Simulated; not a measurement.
# HF/3-21G run of CHClFNOSi (SMILES O=C=N[SiH](F)Cl)

Aim: the vertical ionisation energy of CHClFNOSi at HF/3-21G, from 2 runs. 

Program for the calculation: unnamed code.

144 further runs of the same task are left out: 144 set aside as unsound or not needed. Runs told in other sessions of the task aren't counted.

### Step 1. Starting point

The species is CHClFNOSi (7 atoms), meant as a singlet with charge 0. As SMILES, `O=C=N[SiH](F)Cl`. The shape is that of a PBE0-D4/def2-TZVP optimisation. This is one conformer, not always the lowest.

Bond lengths: O1–C2 1.159 Å, C2–N3 1.198 Å, N3–Si4 1.686 Å, Si4–F5 1.581 Å, Si4–Cl6 2.029 Å, Si4–H7 1.466 Å. Angles: O1–C2–N3 177.6°, C2–N3–Si4 156.6°, N3–Si4–F5 108.1°, N3–Si4–Cl6 110.5°, F5–Si4–Cl6 108.3°, N3–Si4–H7 110.6°, F5–Si4–H7 109.0°, Cl6–Si4–H7 110.3°.

### Step 2. The energy at HF/3-21G

input.yaml

```yaml
basis:
  gaussian:
    orbitals: 3-21G.json
crystal:
  periodic: [false, false, false]
  atoms:
    - {symbol: O, position_ang: [0.815200, -2.357500, 1.658700]}
    - {symbol: C, position_ang: [0.512200, -1.559700, 0.874600]}
    - {symbol: N, position_ang: [0.199300, -0.771000, 0.028300]}
    - {symbol: Si, position_ang: [-0.274200, 0.722000, -0.596700]}
    - {symbol: F, position_ang: [0.917700, 1.292700, -1.464400]}
    - {symbol: Cl, position_ang: [-0.652900, 2.033600, 0.904000]}
    - {symbol: H, position_ang: [-1.456100, 0.571700, -1.450200]}
hamiltonian:
  xc: hf
accuracy: high
output: {orbitals: {seedname: orbitals}}
```

The basis set 3-21G is read from a file made from the Basis Set Exchange's data (not shown).

Command:

```bash
dft run input.yaml --threads 1 --pin off --max-ram 3480MiB --events-out events.jsonl --progress --plain --runs-dir runs
```

Standard output:

```text
Warning: RAYON_NUM_THREADS=1 ignored (pool sized by the plan → 1); use --threads N
Functional definition: HF
  name "HF"
  exchange = exact_x
  correlation = 0
1424 factors; integrals over basis functions are off by at most 5.2e-9 eV
mean field evaluation 1: about -27495.4250 eV, gradient 4.0e1 eV
mean field evaluation 2: about -27495.7968 eV, gradient 4.1e1 eV
mean field evaluation 4: about -27499.0884 eV, gradient 3.7e0 eV
mean field evaluation 8: about -27499.1398 eV, gradient 4.8e-1 eV
mean field evaluation 16: about -27499.1405 eV, gradient 1.2e-8 eV
mean field -27499.14048760 eV, -1010.5747733322 hartree, gradient 2.8e-8 eV, S^2 0.000000; 0 other end points of the search recorded, 0 dependent functions left out
reference -27499.14048760 eV, -1010.5747733322 hartree; 31, 31 occupied and 33, 33 virtual orbitals, 1424 factors
Total energy: -27499.14048760 eV, -1010.5747733322 hartree
```

Run time: 0.94 s. Hardware: 1 thread of Arm Neoverse V2, shared host; peak memory 0.16 GiB.

### Step 3. The doublet cation at the same level

molecule.yaml

```yaml
crystal:
  periodic: [false, false, false]
  atoms:
    - {symbol: O, position_ang: [0.815200, -2.357500, 1.658700]}
    - {symbol: C, position_ang: [0.512200, -1.559700, 0.874600]}
    - {symbol: "N", position_ang: [0.199300, -0.771000, 0.028300]}
    - {symbol: Si, position_ang: [-0.274200, 0.722000, -0.596700]}
    - {symbol: F, position_ang: [0.917700, 1.292700, -1.464400]}
    - {symbol: Cl, position_ang: [-0.652900, 2.033600, 0.904000]}
    - {symbol: H, position_ang: [-1.456100, 0.571700, -1.450200]}
basis:
  gaussian:
    orbitals: 3-21G.json
total_charge: 1
magnetization:
  spin_polarized: true
  initial_magnetization: 1
hamiltonian:
  xc: hf
accuracy: high
output: {orbitals: {seedname: orbitals}}
```

The basis set 3-21G is read from a file made from the Basis Set Exchange's data (not shown).

Command:

```bash
dft run molecule.yaml --threads 1 --pin off --max-ram 3480MiB --events-out events.jsonl --progress --plain --runs-dir runs
```

Standard output (excerpt; [...] marks lines left out):

```text
Warning: RAYON_NUM_THREADS=1 ignored (pool sized by the plan → 1); use --threads N
[... 2 set-up lines as earlier in the session ...]
[...]
1423 factors; integrals over basis functions are off by at most 5.2e-9 eV
[...]
mean field -27488.30079596 eV, -1010.1764220122 hartree, gradient 3.3e-8 eV, S^2 0.926543; 1 other end points of the search recorded, 0 dependent functions left out
reference -27488.30079596 eV, -1010.1764220122 hartree; 31, 30 occupied and 33, 34 virtual orbitals, 1423 factors
Total energy: -27488.30079596 eV, -1010.1764220122 hartree
```

It took 5.1 s on 1 thread of Arm Neoverse V2, shared host; peak memory 0.22 GiB.

### Step 4. What came out

Level: HF/3-21G.

| quantity | value |
| --- | --- |
| singlet CHClFNOSi: total energy | -1010.57477 Eh |
| singlet CHClFNOSi: HOMO energy | -12.73 eV |
| singlet CHClFNOSi: LUMO energy | 3.55 eV |
| singlet CHClFNOSi: HOMO–LUMO gap | 16.28 eV |
| doublet cation: total energy | -1010.17642 Eh |
| doublet cation: HOMO energy (highest over α and β) | -17.93 eV |
| doublet cation: LUMO energy (lowest over α and β) | -8.96 eV |
| doublet cation: ⟨S²⟩ | 0.927 |
| vertical ionisation energy (to the doublet cation) | 10.840 eV |

In words: The vertical ionisation energy comes to 10.84 eV (250 kcal/mol). The negative HOMO energy of the first species, 12.73 eV, lies 1.89 eV above that difference. ⟨S²⟩ (doublet cation) is 0.93 where a pure doublet has 0.75: the reference is spin-contaminated.
